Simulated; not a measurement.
# C₂H₁₂Si₃: a torsion, relaxed point by point, part 2 of 3

Wanted for C₂H₁₂Si₃: a torsion, relaxed point by point.

Gaussian bases. The steps go on from the part before.

**9. Turn 100°, PBE0-D4/def2-TZVP**

input.yaml

```yaml
crystal:
  periodic: [false, false, false]
  atoms:
    - { symbol: Si, position_ang: [-2.15872275, 0.54033381, 0.82084222] }
    - { symbol: C, position_ang: [-1.16635739, 0.69468337, -0.75883722] }
    - { symbol: Si, position_ang: [-0.09692335, -0.78774556, -1.1691495] }
    - { symbol: C, position_ang: [1.19647992, -1.09265317, 0.15139597] }
    - { symbol: Si, position_ang: [2.23183841, 0.40112908, 0.59039002] }
    - { symbol: H, position_ang: [-1.33691162, -0.05275062, 1.91136842] }
    - { symbol: H, position_ang: [-2.65842015, 1.8631366, 1.28215923] }
    - { symbol: H, position_ang: [-3.32473791, -0.35652308, 0.59994611] }
    - { symbol: H, position_ang: [-0.52281445, 1.57841134, -0.68631237] }
    - { symbol: H, position_ang: [-1.85842247, 0.87466573, -1.58812578] }
    - { symbol: H, position_ang: [-0.96399552, -1.99149351, -1.31571366] }
    - { symbol: H, position_ang: [0.5936152, -0.56371357, -2.4704068] }
    - { symbol: H, position_ang: [1.8607375, -1.88963254, -0.20012425] }
    - { symbol: H, position_ang: [0.70977154, -1.45956223, 1.06086968] }
    - { symbol: H, position_ang: [3.33232815, 0.04553874, 1.5260004] }
    - { symbol: H, position_ang: [2.83006373, 0.99596619, -0.63610806] }
    - { symbol: H, position_ang: [1.38942243, 1.44186457, 1.24063662] }
basis:
  gaussian: { orbitals: def2-TZVP }
hamiltonian:
  xc: pbe0
  dispersion: d4
output:
  forces: true
```

Started as:

```
dft run input.yaml --threads 8 --pin off --max-ram 22528MiB --backend cpu --events-out ev --progress --plain --runs-dir out
```

The program printed (excerpt; [...] marks lines left out):

```text
Warning: RAYON_NUM_THREADS=8 ignored (pool sized by the plan → 8); use --threads N
[...]
Functional definition: PBE0
[...]
1692 factors; their error is unknown
[...]
mean field -25891.65315431 eV, -951.5007034282 hartree, gradient 1.2e-5 eV, S^2 0.000000; 0 other end points of the search recorded, 0 dependent functions left out
[...]
reference -25891.65319699 eV, -951.5007049965 hartree; 33, 33 occupied and 212, 212 virtual orbitals, 1692 factors
[...]
Atom 12 at     1.860737    -1.889633    -0.200124 Å, force    -0.000423     0.000094    -0.000191 eV/Å
Atom 13 at     0.709772    -1.459562     1.060870 Å, force    -0.000128     0.000018     0.000297 eV/Å
Atom 14 at     3.332328     0.045539     1.526000 Å, force    -0.000089    -0.000051     0.000121 eV/Å
Atom 15 at     2.830064     0.995966    -0.636108 Å, force     0.000317    -0.000054     0.000101 eV/Å
Atom 16 at     1.389422     1.441865     1.240637 Å, force     0.000026    -0.000013    -0.000306 eV/Å
Dipole moment:     0.018256    -0.029858    -0.049167 e Å
```

It took 1.1 s on 8 threads of AMD EPYC 9R45 (Zen 5), shared host; peak memory 0.85 GiB.

**10. Turn 0°, wB97M-V/def2-TZVPP**

input.yaml

```yaml
crystal:
  periodic: [false, false, false]
  atoms:
    - { symbol: Si, position_ang: [-2.1674065, 0.49683245, 0.83288744] }
    - { symbol: C, position_ang: [-1.20906076, 0.69394689, -0.76116425] }
    - { symbol: Si, position_ang: [-0.08708202, -0.74481031, -1.18598167] }
    - { symbol: C, position_ang: [1.16560057, -1.06554229, 0.16946953] }
    - { symbol: Si, position_ang: [2.27077444, 0.38770641, 0.57560143] }
    - { symbol: H, position_ang: [-2.98843216, -0.74354107, 0.78896529] }
    - { symbol: H, position_ang: [-1.23908464, 0.3936992, 1.99148393] }
    - { symbol: H, position_ang: [-3.072943, 1.65360367, 1.06766528] }
    - { symbol: H, position_ang: [-0.61504116, 1.61240576, -0.70326975] }
    - { symbol: H, position_ang: [-1.92301047, 0.82720873, -1.58135843] }
    - { symbol: H, position_ang: [-0.92317214, -1.9595545, -1.40073967] }
    - { symbol: H, position_ang: [0.64001206, -0.46237415, -2.45575873] }
    - { symbol: H, position_ang: [1.79678864, -1.90673424, -0.13744841] }
    - { symbol: H, position_ang: [0.64266823, -1.37528824, 1.0807195] }
    - { symbol: H, position_ang: [3.26993384, 0.03384767, 1.61948981] }
    - { symbol: H, position_ang: [2.99952727, 0.83532539, -0.6422221] }
    - { symbol: H, position_ang: [1.46433782, 1.53360862, 1.07693083] }
basis:
  gaussian: { orbitals: def2-TZVPP }
hamiltonian:
  xc: { name: wB97M-V }
```

Started as:

```
dft run input.yaml --threads 8 --pin off --max-ram 22528MiB --backend cpu --events-out ev --progress --plain --runs-dir out
```

The program printed (excerpt; [...] marks lines left out):

```text
Warning: RAYON_NUM_THREADS=8 ignored (pool sized by the plan → 8); use --threads N
[...]
Functional definition: wB97M-V
[...]
  gx(w, u) = 1 - cx + cx01*u + cx10*w
  gss(w, u) = css00 + css04*u^4 + css10*w + css20*w^2 + css43*w^4*u^3
  gos(w, u) = cos00 + cos10*w + (cos20 + cos21*u)*w^2 + (cos60 + cos61*u)*w^6
[...]
      + integral(e_c_pw_mod_opposite_spin*gos(b97_w_opposite, b97_u_opposite)) + vv10(b, c)
1941 factors; their error is unknown
486 factors; integrals over basis functions are off by at most 1.1e-5 eV
[...]
mean field -25901.04210717 eV, -951.8457410816 hartree, gradient 2.0e-5 eV, S^2 0.000000; 0 other end points of the search recorded, 0 dependent functions left out
reference -25901.04217701 eV, -951.8457436484 hartree; 33, 33 occupied and 323, 323 virtual orbitals, 1941 factors
Total energy: -25901.04217701 eV, -951.8457436484 hartree
```

Run time: 2.8 s. Hardware: 8 threads of AMD EPYC 9R45 (Zen 5), shared host; peak memory 1.4 GiB.

**11. Turn 20°, wB97M-V/def2-TZVPP**

input.yaml

```yaml
crystal:
  periodic: [false, false, false]
  atoms:
    - { symbol: Si, position_ang: [-2.14192631, 0.47220027, 0.84451967] }
    - { symbol: C, position_ang: [-1.23461098, 0.70417662, -0.77691899] }
    - { symbol: Si, position_ang: [-0.08561517, -0.71166659, -1.20424163] }
    - { symbol: C, position_ang: [1.13077018, -1.04488153, 0.18134181] }
    - { symbol: Si, position_ang: [2.28055516, 0.37758334, 0.57398546] }
    - { symbol: H, position_ang: [-2.51472369, -0.95781294, 1.03120246] }
    - { symbol: H, position_ang: [-1.26187671, 0.85380815, 1.9820418] }
    - { symbol: H, position_ang: [-3.3779088, 1.29697984, 0.90920628] }
    - { symbol: H, position_ang: [-0.67745963, 1.64560651, -0.74245356] }
    - { symbol: H, position_ang: [-1.9692937, 0.79577691, -1.58414304] }
    - { symbol: H, position_ang: [-0.90872355, -1.92668522, -1.46059734] }
    - { symbol: H, position_ang: [0.67233784, -0.40236811, -2.44979156] }
    - { symbol: H, position_ang: [1.73765961, -1.91561727, -0.09003236] }
    - { symbol: H, position_ang: [0.57815129, -1.31484519, 1.08838021] }
    - { symbol: H, position_ang: [3.20124054, 0.03679498, 1.69184434] }
    - { symbol: H, position_ang: [3.09697915, 0.72125786, -0.62139322] }
    - { symbol: H, position_ang: [1.50400078, 1.58506427, 0.96603567] }
basis:
  gaussian: { orbitals: def2-TZVPP }
hamiltonian:
  xc: { name: wB97M-V }
```

Started as:

```
dft run input.yaml --threads 8 --pin off --max-ram 22528MiB --backend cpu --events-out ev --progress --plain --runs-dir out
```

The program printed (excerpt; [...] marks lines left out):

```text
Warning: RAYON_NUM_THREADS=8 ignored (pool sized by the plan → 8); use --threads N
[...]
[... 1 set-up line as earlier in the session ...]
[...]
  gx(w, u) = 1 - cx + cx01*u + cx10*w
  gss(w, u) = css00 + css04*u^4 + css10*w + css20*w^2 + css43*w^4*u^3
  gos(w, u) = cos00 + cos10*w + (cos20 + cos21*u)*w^2 + (cos60 + cos61*u)*w^6
[...]
      + integral(e_c_pw_mod_opposite_spin*gos(b97_w_opposite, b97_u_opposite)) + vv10(b, c)
1941 factors; their error is unknown
486 factors; integrals over basis functions are off by at most 1.1e-5 eV
[...]
mean field -25901.03238706 eV, -951.8453838740 hartree, gradient 1.8e-5 eV, S^2 0.000000; 0 other end points of the search recorded, 0 dependent functions left out
reference -25901.03245683 eV, -951.8453864380 hartree; 33, 33 occupied and 323, 323 virtual orbitals, 1941 factors
Total energy: -25901.03245683 eV, -951.8453864380 hartree
```

Run time: 2.8 s. Hardware: 8 threads of AMD EPYC 9R45 (Zen 5), shared host; peak memory 1.4 GiB.

**12. Turn 40°, wB97M-V/def2-TZVPP**

input.yaml

```yaml
crystal:
  periodic: [false, false, false]
  atoms:
    - { symbol: Si, position_ang: [-2.1452006, 0.49285439, 0.8331562] }
    - { symbol: C, position_ang: [-1.20859397, 0.7049427, -0.77953701] }
    - { symbol: Si, position_ang: [-0.08926, -0.73765259, -1.1934556] }
    - { symbol: C, position_ang: [1.15075967, -1.05909201, 0.17382771] }
    - { symbol: Si, position_ang: [2.2620994, 0.38868032, 0.58298854] }
    - { symbol: H, position_ang: [-2.14101259, -0.93403991, 1.26379457] }
    - { symbol: H, position_ang: [-1.49704367, 1.27842428, 1.91706805] }
    - { symbol: H, position_ang: [-3.55956334, 0.93449026, 0.70730188] }
    - { symbol: H, position_ang: [-0.6283394, 1.63154682, -0.73912886] }
    - { symbol: H, position_ang: [-1.92853956, 0.8150803, -1.59695199] }
    - { symbol: H, position_ang: [-0.93553441, -1.94538043, -1.40630347] }
    - { symbol: H, position_ang: [0.65084188, -0.46913553, -2.45911799] }
    - { symbol: H, position_ang: [1.77833648, -1.90684466, -0.12222196] }
    - { symbol: H, position_ang: [0.61618214, -1.36289969, 1.08078285] }
    - { symbol: H, position_ang: [3.25425007, 0.03100454, 1.63227987] }
    - { symbol: H, position_ang: [2.99952519, 0.83294418, -0.6307184] }
    - { symbol: H, position_ang: [1.45570268, 1.53645579, 1.0803398] }
basis:
  gaussian: { orbitals: def2-TZVPP }
hamiltonian:
  xc: { name: wB97M-V }
```

Started as:

```
dft run input.yaml --threads 8 --pin off --max-ram 22528MiB --backend cpu --events-out ev --progress --plain --runs-dir out
```

The program printed (excerpt; [...] marks lines left out):

```text
Warning: RAYON_NUM_THREADS=8 ignored (pool sized by the plan → 8); use --threads N
[...]
[... 1 set-up line as earlier in the session ...]
[...]
  gx(w, u) = 1 - cx + cx01*u + cx10*w
  gss(w, u) = css00 + css04*u^4 + css10*w + css20*w^2 + css43*w^4*u^3
  gos(w, u) = cos00 + cos10*w + (cos20 + cos21*u)*w^2 + (cos60 + cos61*u)*w^6
[...]
      + integral(e_c_pw_mod_opposite_spin*gos(b97_w_opposite, b97_u_opposite)) + vv10(b, c)
1941 factors; their error is unknown
486 factors; integrals over basis functions are off by at most 1.1e-5 eV
[...]
mean field -25901.00664970 eV, -951.8444380435 hartree, gradient 2.4e-5 eV, S^2 0.000000; 0 other end points of the search recorded, 0 dependent functions left out
reference -25901.00671933 eV, -951.8444406024 hartree; 33, 33 occupied and 323, 323 virtual orbitals, 1941 factors
Total energy: -25901.00671933 eV, -951.8444406024 hartree
```

It took 2.8 s on 8 threads of AMD EPYC 9R45 (Zen 5), shared host; peak memory 1.4 GiB.

**13. Turn 60°, wB97M-V/def2-TZVPP**

input.yaml

```yaml
crystal:
  periodic: [false, false, false]
  atoms:
    - { symbol: Si, position_ang: [-2.10339864, 0.55961049, 0.82566783] }
    - { symbol: C, position_ang: [-1.16131753, 0.69152106, -0.79492377] }
    - { symbol: Si, position_ang: [-0.09638574, -0.79699293, -1.19100782] }
    - { symbol: C, position_ang: [1.18753841, -1.10569807, 0.13850693] }
    - { symbol: Si, position_ang: [2.18058666, 0.401644, 0.62554409] }
    - { symbol: H, position_ang: [-1.76980894, -0.7046199, 1.54093352] }
    - { symbol: H, position_ang: [-1.77497238, 1.6908804, 1.73263313] }
    - { symbol: H, position_ang: [-3.57064381, 0.55670021, 0.58282992] }
    - { symbol: H, position_ang: [-0.53014402, 1.58538346, -0.76936227] }
    - { symbol: H, position_ang: [-1.87607238, 0.83348825, -1.61112593] }
    - { symbol: H, position_ang: [-0.97517019, -1.9923579, -1.3344777] }
    - { symbol: H, position_ang: [0.6051527, -0.58740479, -2.48914141] }
    - { symbol: H, position_ang: [1.87199079, -1.88143607, -0.22113695] }
    - { symbol: H, position_ang: [0.69574616, -1.50285696, 1.03259996] }
    - { symbol: H, position_ang: [3.29068518, 0.05019286, 1.55123311] }
    - { symbol: H, position_ang: [2.76126179, 1.05602309, -0.5789342] }
    - { symbol: H, position_ang: [1.3025015, 1.39154475, 1.3078461] }
basis:
  gaussian: { orbitals: def2-TZVPP }
hamiltonian:
  xc: { name: wB97M-V }
```

Started as:

```
dft run input.yaml --threads 8 --pin off --max-ram 22528MiB --backend cpu --events-out ev --progress --plain --runs-dir out
```

The program printed (excerpt; [...] marks lines left out):

```text
Warning: RAYON_NUM_THREADS=8 ignored (pool sized by the plan → 8); use --threads N
[...]
[... 1 set-up line as earlier in the session ...]
[...]
  gx(w, u) = 1 - cx + cx01*u + cx10*w
  gss(w, u) = css00 + css04*u^4 + css10*w + css20*w^2 + css43*w^4*u^3
  gos(w, u) = cos00 + cos10*w + (cos20 + cos21*u)*w^2 + (cos60 + cos61*u)*w^6
[...]
      + integral(e_c_pw_mod_opposite_spin*gos(b97_w_opposite, b97_u_opposite)) + vv10(b, c)
1941 factors; their error is unknown
486 factors; integrals over basis functions are off by at most 1.1e-5 eV
[...]
mean field -25900.99754990 eV, -951.8441036323 hartree, gradient 2.2e-5 eV, S^2 0.000000; 0 other end points of the search recorded, 0 dependent functions left out
reference -25900.99761963 eV, -951.8441061947 hartree; 33, 33 occupied and 323, 323 virtual orbitals, 1941 factors
Total energy: -25900.99761963 eV, -951.8441061947 hartree
```

Run time: 2.8 s. Hardware: 8 threads of AMD EPYC 9R45 (Zen 5), shared host; peak memory 1.4 GiB.

**14. Turn 80°, wB97M-V/def2-TZVPP**

input.yaml

```yaml
crystal:
  periodic: [false, false, false]
  atoms:
    - { symbol: Si, position_ang: [-2.1002973, 0.57634054, 0.82337428] }
    - { symbol: C, position_ang: [-1.14567911, 0.68802469, -0.787832] }
    - { symbol: Si, position_ang: [-0.10236876, -0.81598744, -1.18476644] }
    - { symbol: C, position_ang: [1.20279023, -1.11641105, 0.12611245] }
    - { symbol: Si, position_ang: [2.16236048, 0.40673172, 0.62948148] }
    - { symbol: H, position_ang: [-1.47468298, -0.40281672, 1.75526099] }
    - { symbol: H, position_ang: [-2.16686197, 1.8924849, 1.51204913] }
    - { symbol: H, position_ang: [-3.48694224, 0.10638931, 0.56127939] }
    - { symbol: H, position_ang: [-0.48711276, 1.56235235, -0.75007313] }
    - { symbol: H, position_ang: [-1.85214931, 0.86104582, -1.60538405] }
    - { symbol: H, position_ang: [-0.98746612, -2.0100057, -1.30092061] }
    - { symbol: H, position_ang: [0.57730189, -0.6234623, -2.49685587] }
    - { symbol: H, position_ang: [1.90217218, -1.86822101, -0.25485628] }
    - { symbol: H, position_ang: [0.73174645, -1.53962763, 1.01902422] }
    - { symbol: H, position_ang: [3.29342303, 0.06792426, 1.53416024] }
    - { symbol: H, position_ang: [2.70928088, 1.09934298, -0.56961814] }
    - { symbol: H, position_ang: [1.26909563, 1.36193441, 1.34138734] }
basis:
  gaussian: { orbitals: def2-TZVPP }
hamiltonian:
  xc: { name: wB97M-V }
```

Started as:

```
dft run input.yaml --threads 8 --pin off --max-ram 22528MiB --backend cpu --events-out ev --progress --plain --runs-dir out
```

The program printed (excerpt; [...] marks lines left out):

```text
Warning: RAYON_NUM_THREADS=8 ignored (pool sized by the plan → 8); use --threads N
[...]
[... 1 set-up line as earlier in the session ...]
[...]
  gx(w, u) = 1 - cx + cx01*u + cx10*w
  gss(w, u) = css00 + css04*u^4 + css10*w + css20*w^2 + css43*w^4*u^3
  gos(w, u) = cos00 + cos10*w + (cos20 + cos21*u)*w^2 + (cos60 + cos61*u)*w^6
[...]
      + integral(e_c_pw_mod_opposite_spin*gos(b97_w_opposite, b97_u_opposite)) + vv10(b, c)
1941 factors; their error is unknown
486 factors; integrals over basis functions are off by at most 1.1e-5 eV
[...]
mean field -25901.01467963 eV, -951.8447331379 hartree, gradient 6.2e-5 eV, S^2 0.000000; 0 other end points of the search recorded, 0 dependent functions left out
reference -25901.01474914 eV, -951.8447356924 hartree; 33, 33 occupied and 323, 323 virtual orbitals, 1941 factors
Total energy: -25901.01474914 eV, -951.8447356924 hartree
```

It took 2.8 s on 8 threads of AMD EPYC 9R45 (Zen 5), shared host; peak memory 1.4 GiB.

(Part 2 of 3 ends here.)
